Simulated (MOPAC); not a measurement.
# CH3FGeO (SMILES C[O][Ge][F]): AM1

What is the adiabatic ionisation energy of CH3FGeO at AM1? 

Program for the calculation: MOPAC 23.2.5.

## 1. The molecule

The species is CH3FGeO (7 atoms), meant as a singlet with charge 0. SMILES: `C[O][Ge][F]`. All atoms were displaced at random from a relaxed shape. The run starts from this shape.

Bond lengths: C1–O2 1.406 Å, O2–Ge3 1.766 Å, Ge3–F4 1.777 Å, C1–H5 1.099 Å, C1–H6 1.123 Å, C1–H7 1.057 Å. Angles: C1–O2–Ge3 129.8°, O2–Ge3–F4 98.4°, O2–C1–H5 111.4°, O2–C1–H6 109.0°, O2–C1–H7 109.5°, H5–C1–H6 107.8°, H5–C1–H7 111.1°, H6–C1–H7 107.9°.

## 2. A geometry optimisation at AM1

Contents of input.mop:

```
gradients bonds gnorm=0.02 ef cycles=300 charge=0 disp am1 threads=1 aux(precision=6)
CH3FGeO charge 0

C -0.524567 1 0.485741 1 0.384938 1
O 0.393759 1 0.609677 1 -0.672124 1
Ge 1.451166 1 -0.603047 1 -1.399863 1
F 0.973632 1 -1.993751 1 -0.402863 1
H -0.550873 1 -0.541636 1 0.774962 1
H -0.210759 1 1.164225 1 1.223449 1
H -1.481598 1 0.793081 1 0.058840 1
```

Command:

```sh
mopac input.mop
```

input.out:

```text
MOPAC v23.2.5
AM1 CALCULATION RESULTS
[...]
 *  GNORM      - EXIT WHEN GRADIENT NORM DROPS BELOW 0.020
[...]
           Empirical Formula: C H3 O Ge F  =     7 atoms
      MOLECULAR POINT GROUP   :   Cs
[...]
 CYCLE:     1 TIME:   0.008 TIME LEFT:  2.00D  GRAD.:   155.263 HEAT: -103.4046
[...]
 CYCLE:    69 TIME:   0.000 TIME LEFT:  2.00D  GRAD.:     0.019 HEAT: -113.1274
[...]
     SCF FIELD WAS ACHIEVED
[...]
                              SUM =       -113.12744 KCAL/MOL = FINAL HEAT OF FORMATION
          TOTAL ENERGY            =      -1058.48085 EV
          ELECTRONIC ENERGY       =      -2462.43197 EV
          CORE-CORE REPULSION     =       1403.95112 EV
          COSMO AREA              =        110.69 SQUARE ANGSTROMS
          COSMO VOLUME            =        100.57 CUBIC ANGSTROMS
          GRADIENT NORM           =          0.01884          =       0.00712 PER ATOM
          IONIZATION POTENTIAL    =          8.928297 EV
          HOMO LUMO ENERGIES (EV) =         -8.928 -0.770
          NO. OF FILLED LEVELS    =         12
          MOLECULAR WEIGHT        =        122.6225         POINT GROUP:  Cs
[...]
                             CARTESIAN COORDINATES
   1    C       -0.502296719     0.383235251     0.320812247
   2    O        0.259292715     0.655300733    -0.810678168
   3   Ge        1.433133096    -0.644262124    -1.387335474
   4    F        1.093404411    -1.773474703    -0.207915367
   5    H       -1.154117957    -0.516305081     0.167609683
   6    H        0.148210076     0.210961006     1.217907757
   7    H       -1.145425141     1.286518685     0.492431127
           Empirical Formula: C H3 O Ge F  =     7 atoms
      MOLECULAR POINT GROUP   :   Cs
[...]
              NET ATOMIC CHARGES AND DIPOLE CONTRIBUTIONS
  ATOM NO.   TYPE          CHARGE      No. of ELECS.   s-Pop       p-Pop
    1          C          -0.042463        4.0425     1.22633     2.81613
    2          O          -0.575793        6.5758     1.88733     4.68847
    3         Ge           0.915704        3.0843     1.62455     1.45974
    4          F          -0.472858        7.4729     1.89978     5.57307
    5          H           0.044075        0.9559     0.95593
    6          H           0.043990        0.9560     0.95601
    7          H           0.087346        0.9127     0.91265
 DIPOLE           X         Y         Z       TOTAL
 POINT-CHG.     2.512    -0.221    -2.954     3.884
 HYBRID        -2.336    -0.440     3.187     3.976
 SUM            0.175    -0.661     0.233     0.723
[...]
 * JOB ENDED NORMALLY *
[...]
```

Wall time 0.12 s (1 thread of Arm Neoverse V1, shared host).

Steps, from the record of the run:

| step | energy from the first frame kept (eV) | largest force (eV/Å) |
| --- | --- | --- |
| 0 | 0.0000 | 3.9856 |
| 3 | -0.2910 | 1.9827 |
| 6 | -0.3743 | 0.2805 |
| 9 | -0.3838 | 0.2661 |
| 12 | -0.3902 | 0.0712 |
| 15 | -0.3904 | 0.0107 |
| 18 | -0.3905 | 0.0124 |
| 21 | -0.3906 | 0.0100 |
| 24 | -0.3906 | 0.0088 |
| 27 | -0.3906 | 0.0057 |
| 30 | -0.3907 | 0.0256 |
| 33 | -0.3922 | 0.0252 |
| 36 | -0.3946 | 0.1383 |
| 39 | -0.4028 | 0.1677 |
| 42 | -0.4044 | 0.0292 |
| 45 | -0.4116 | 0.1539 |
| 48 | -0.4174 | 0.0308 |
| 51 | -0.4195 | 0.0440 |
| 54 | -0.4215 | 0.0396 |
| 57 | -0.4216 | 0.0384 |
| 60 | -0.4216 | 0.0018 |
| 63 | -0.4215 | 0.0073 |
| 66 | -0.4216 | 0.0006 |
| 68 | -0.4216 | 0.0005 |

After the run. Bond lengths: C1–O2 1.391 Å, O2–Ge3 1.844 Å, Ge3–F4 1.668 Å, C1–H5 1.121 Å, C1–H6 1.121 Å, C1–H7 1.122 Å. Angles: C1–O2–Ge3 117.7°, O2–Ge3–F4 97.3°, O2–C1–H5 111.4°, O2–C1–H6 111.3°, O2–C1–H7 106.3°, H5–C1–H6 108.9°, H5–C1–H7 109.5°, H6–C1–H7 109.5°.

## 3. The doublet cation: a structure relaxation at AM1

Contents of ch3fgeo.mop:

```
DOUBLET DISP UHF GNORM=0.05 CHARGE=1 CYCLES=300 AM1 AUX(PRECISION=6) THREADS=1
CH3FGeO

C     -0.502297 +1     0.383235 +1     0.320812 +1
O      0.259293 +1     0.655301 +1    -0.810678 +1
Ge     1.433133 +1    -0.644262 +1    -1.387335 +1
F      1.093404 +1    -1.773475 +1    -0.207915 +1
H     -1.154118 +1    -0.516305 +1     0.167610 +1
H      0.148210 +1     0.210961 +1     1.217908 +1
H     -1.145425 +1     1.286519 +1     0.492431 +1
```

Command:

```sh
mopac ch3fgeo.mop
```

ch3fgeo.out:

```text
MOPAC v23.2.5
AM1 CALCULATION RESULTS
[...]
 *  GNORM      - EXIT WHEN GRADIENT NORM DROPS BELOW 0.050
[...]
           Empirical Formula: C H3 O Ge F  =     7 atoms
      MOLECULAR POINT GROUP   :   Cs
[...]
 CYCLE:     1 TIME:   0.008 TIME LEFT:  2.00D  GRAD.:    57.948 HEAT:  85.96966
[...]
 CYCLE:    60 TIME:   0.000 TIME LEFT:  2.00D  GRAD.:     0.045 HEAT:  84.03384
[...]
     SCF FIELD WAS ACHIEVED
[...]
                              SUM =         84.03384 KCAL/MOL = FINAL HEAT OF FORMATION
          TOTAL ENERGY            =      -1049.93113 EV
          ELECTRONIC ENERGY       =      -2432.62050 EV
          CORE-CORE REPULSION     =       1382.68937 EV
          COSMO AREA              =        110.92 SQUARE ANGSTROMS
          COSMO VOLUME            =         99.90 CUBIC ANGSTROMS
          GRADIENT NORM           =          0.04527          =       0.01711 PER ATOM
          IONIZATION POTENTIAL    =         16.149594 EV
          ALPHA SOMO LUMO (EV)    =        -16.150 -7.687
          BETA  SOMO LUMO (EV)    =        -16.248 -8.133
          NO. OF ALPHA ELECTRONS  =         12
          NO. OF BETA  ELECTRONS  =         11
          MOLECULAR WEIGHT        =        122.6225         POINT GROUP:  C1
[...]
                             CARTESIAN COORDINATES
   1    C       -0.518407101     0.469404173     0.356098909
   2    O        0.340175200     0.663340811    -0.736442058
   3   Ge        1.414474157    -0.631020040    -1.335990021
   4    F        1.086402322    -1.953996631    -0.406959111
   5    H       -0.737371895    -0.620697976     0.508412880
   6    H       -0.031069617     0.910380276     1.266551514
   7    H       -1.460783330     1.033371967     0.113828815
           Empirical Formula: C H3 O Ge F  =     7 atoms
      MOLECULAR POINT GROUP   :   C1
[...]
              NET ATOMIC CHARGES AND DIPOLE CONTRIBUTIONS
  ATOM NO.   TYPE          CHARGE      No. of ELECS.   s-Pop       p-Pop
    1          C          -0.062485        4.0625     1.24466     2.81782
    2          O          -0.535886        6.5359     1.86964     4.66624
    3         Ge           1.651735        2.3483     0.95537     1.39289
    4          F          -0.409672        7.4097     1.89239     5.51728
    5          H           0.086154        0.9138     0.91385
    6          H           0.121029        0.8790     0.87897
    7          H           0.149125        0.8509     0.85087
 DIPOLE           X         Y         Z       TOTAL
 POINT-CHG.     2.283     0.563    -2.661     3.551
 HYBRID        -0.550    -0.505     0.810     1.102
 SUM            1.733     0.057    -1.851     2.536
[...]
                    (S**2)  =    0.759568
[...]
 * JOB ENDED NORMALLY *
[...]
```

Wall time 0.12 s (1 thread of Arm Neoverse V1, shared host).

The path in brief:

| step | energy from the first frame kept (eV) | largest force (eV/Å) |
| --- | --- | --- |
| 0 | 0.0000 | 1.7702 |
| 3 | -0.0525 | 0.7442 |
| 6 | -0.0684 | 0.2534 |
| 9 | -0.0734 | 0.1734 |
| 12 | -0.0777 | 0.1810 |
| 15 | -0.0796 | 0.0298 |
| 18 | -0.0798 | 0.0148 |
| 21 | -0.0799 | 0.0072 |
| 24 | -0.0799 | 0.0017 |
| 27 | -0.0799 | 0.0050 |
| 30 | -0.0800 | 0.0031 |
| 33 | -0.0802 | 0.0151 |
| 36 | -0.0805 | 0.1147 |
| 39 | -0.0816 | 0.0490 |
| 42 | -0.0824 | 0.0154 |
| 45 | -0.0834 | 0.0419 |
| 48 | -0.0838 | 0.0113 |
| 51 | -0.0839 | 0.0069 |
| 54 | -0.0839 | 0.0078 |
| 57 | -0.0839 | 0.0053 |
| 59 | -0.0839 | 0.0011 |

After the run. Bond lengths: C1–O2 1.403 Å, O2–Ge3 1.786 Å, Ge3–F4 1.650 Å, C1–H5 1.122 Å, C1–H6 1.123 Å, C1–H7 1.125 Å. Angles: C1–O2–Ge3 122.0°, O2–Ge3–F4 105.8°, O2–C1–H5 111.1°, O2–C1–H6 108.2°, O2–C1–H7 106.0°, H5–C1–H6 110.9°, H5–C1–H7 110.7°, H6–C1–H7 110.0°.

## 4. Summary of results

At AM1:

| quantity | value |
| --- | --- |
| run 1, AM1: total energy at the end | -38.89845 Eh |
| run 1, AM1: dipole moment | 0.72 D |
| run 1, AM1: HOMO energy | -8.93 eV |
| run 1, AM1: LUMO energy | -0.77 eV |
| run 1, AM1: HOMO–LUMO gap | 8.16 eV |
| run 1, AM1: heat of formation | -113.1 kcal/mol |
| doublet cation: total energy at the end | -38.58426 Eh |
| doublet cation: HOMO energy (over α and β) | -16.15 eV |
| doublet cation: LUMO energy (over α and β) | -8.13 eV |
| doublet cation: heat of formation | 84.0 kcal/mol |
| doublet cation: ⟨S²⟩ | 0.760 |
| adiabatic ionisation energy (to the doublet cation, no zero-point term) | 8.550 eV |

**Reading.** The adiabatic ionisation energy (to the doublet cation, no zero-point term) is 8.55 eV (825 kJ/mol). The optimisation (run 1, AM1) took 68 steps and changed the energy by -0.422 eV. The optimisation (doublet cation) took 59 steps and changed the energy by -0.084 eV.
